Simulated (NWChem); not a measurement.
# C$_{3}$H$_{5}$N$_{2}$ cation; SMILES c1[nH][nH+]cc1

```xyz
10

C      0.0000     0.0000    -1.2379
C      0.0000    -1.1084    -0.3973
N      0.0000    -0.6670     0.8660
N      0.0000     0.6670     0.8660
C      0.0000     1.1084    -0.3973
H      0.0000     0.0000    -2.3254
H      0.0000    -2.1753    -0.6181
H      0.0000    -1.2014     1.7321
H      0.0000     1.2014     1.7321
H      0.0000     2.1753    -0.6181
```
Atoms are numbered in this order, from 1.

Computed with NWChem. Pople sets run with spherical d functions. Coordinates come from a PBE0/def2-SVP optimisation. B3LYP is NWChem's, with the RPA form of VWN correlation. Atomic charges in e: unrestrained fits to the electrostatic potential beside Mulliken populations; buried atoms are poorly determined by the fit.

For level Hartree-Fock/6-31G*:

| Quantity | Result |
|---|---|
| Mulliken C1 | -0.37 |
| ESP N3 | -0.18 |
| Mulliken N3 | -0.47 |
| ESP N4 | -0.17 |
| Mulliken N4 | -0.47 |

Q: How do the values read with level B3LYP/def2-SVP instead?

A: The Mulliken C1 is -0.05. The ESP N3 comes out as -0.07, the Mulliken N3 comes out as 0.02 and the ESP N4 is -0.07. The Mulliken N4 is 0.02.
